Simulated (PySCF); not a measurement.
# B2AsH5 (SMILES B[AsH]B) at B3LYP/aug-cc-pVDZ

Aim: the vertical ionisation energy of B2AsH5 at B3LYP/aug-cc-pVDZ, from 2 runs. Input form: a Python script.

The results are computed with PySCF 2.14.0.

2 further runs of the same task are left out: 2 set aside as unsound or not needed.

## (1) Starting point

The species is B2AsH5 (8 atoms), meant as a singlet with charge 0. As SMILES, `B[AsH]B`. Geometry: a GFN2-xTB relaxation, a rough one for these elements and not checked as a minimum.

Bond lengths: B1–As2 1.936 Å, As2–B3 1.937 Å, B1–H4 1.172 Å, B1–H5 1.173 Å, As2–H6 1.508 Å, B3–H7 1.171 Å, B3–H8 1.173 Å. Angles: B1–As2–B3 95.3°, B1–As2–H6 101.5°, B3–As2–H6 103.0°, As2–B1–H4 119.7°, As2–B1–H5 121.4°, As2–B3–H7 122.5°, As2–B3–H8 118.7°, H4–B1–H5 118.7°, H7–B3–H8 118.6°.

## (2) The energy at B3LYP/aug-cc-pVDZ

run.py reads:

```python
from pyscf import gto, dft

mol = gto.Mole()
mol.atom = '''
B   -1.345750   0.189430  -0.503590
As  -0.258030   0.024450   1.089140
B    1.334000  -0.563510   0.156460
H   -1.553640  -0.755850  -1.165360
H   -1.881040   1.196560  -0.775850
H    0.044040   1.469210   1.396960
H    2.316300   0.074030   0.124470
H    1.344120  -1.634330  -0.322220
'''
mol.max_memory = 1860
mol.verbose = 3
mol.spin = 0
mol.basis = 'aug-cc-pvdz'
mol.build()

calc0 = dft.RKS(mol, xc='b3lyp')
calc0.grids.level = 4
calc0.conv_tol = 1e-10
calc0.kernel()
if not calc0.converged:
    calc0 = calc0.newton().run(calc0.mo_coeff, calc0.mo_occ)

e_final = calc0.e_tot
print('E = %.10f Eh' % e_final)
```

Launch:

```sh
$ OMP_NUM_THREADS=1 python run.py
```

Log:

```text
converged SCF energy = -2288.55678049418
E = -2288.5567804942 Eh
```

Wall time 23 s (1 thread of Arm Neoverse V1, shared host); peak memory 0.72 GiB.

## (3) The doublet cation at the same level

calc.py reads:

```python
from pyscf import gto, dft

molecule = gto.Mole()
molecule.atom = '''
B   -1.345750   0.189430  -0.503590
As  -0.258030   0.024450   1.089140
B    1.334000  -0.563510   0.156460
H   -1.553640  -0.755850  -1.165360
H   -1.881040   1.196560  -0.775850
H    0.044040   1.469210   1.396960
H    2.316300   0.074030   0.124470
H    1.344120  -1.634330  -0.322220
'''
molecule.verbose = 3
molecule.basis = 'aug-cc-pvdz'
molecule.spin = 1
molecule.max_memory = 1860
molecule.charge = 1
molecule.build()

calc0 = dft.UKS(molecule, xc='b3lyp')
calc0.grids.level = 4
calc0.conv_tol = 1e-10
calc0.kernel()
if not calc0.converged:
    calc0 = calc0.newton().run(calc0.mo_coeff, calc0.mo_occ)

e_final = calc0.e_tot
print('E(%s) = %.9f' % ('B3LYP', e_final))
```

Launch:

```sh
$ OMP_NUM_THREADS=1 python calc.py
```

Log:

```text
converged SCF energy = -2288.1919029132  <S^2> = 0.7538307  2S+1 = 2.003827
E(B3LYP) = -2288.191902913
```

Run time: 48 s. Hardware: 1 thread of Arm Neoverse V1, shared host; peak memory 0.74 GiB.

## (4) What came out

At B3LYP/aug-cc-pVDZ:

| quantity | value |
| --- | --- |
| singlet B2AsH5: total energy | -2288.55678 Eh |
| singlet B2AsH5: dipole moment | 0.33 D |
| singlet B2AsH5: HOMO energy | -7.59 eV |
| singlet B2AsH5: LUMO energy | -2.44 eV |
| singlet B2AsH5: HOMO–LUMO gap | 5.15 eV |
| doublet cation: total energy | -2288.19190 Eh |
| doublet cation: HOMO energy (highest over α and β) | -14.80 eV |
| doublet cation: LUMO energy (lowest over α and β) | -12.30 eV |
| doublet cation: ⟨S²⟩ | 0.754 |
| vertical ionisation energy (to the doublet cation) | 9.929 eV |

**Reading.** Removing an electron at fixed nuclei costs 9.93 eV (229 kcal/mol). −ε(HOMO) before ionisation, 7.59 eV, is 2.34 eV below this ionisation energy. Mulliken charges (singlet B2AsH5) run from -2.11 on B3 to +0.98 on H8; in a basis this large or diffuse they mean little.
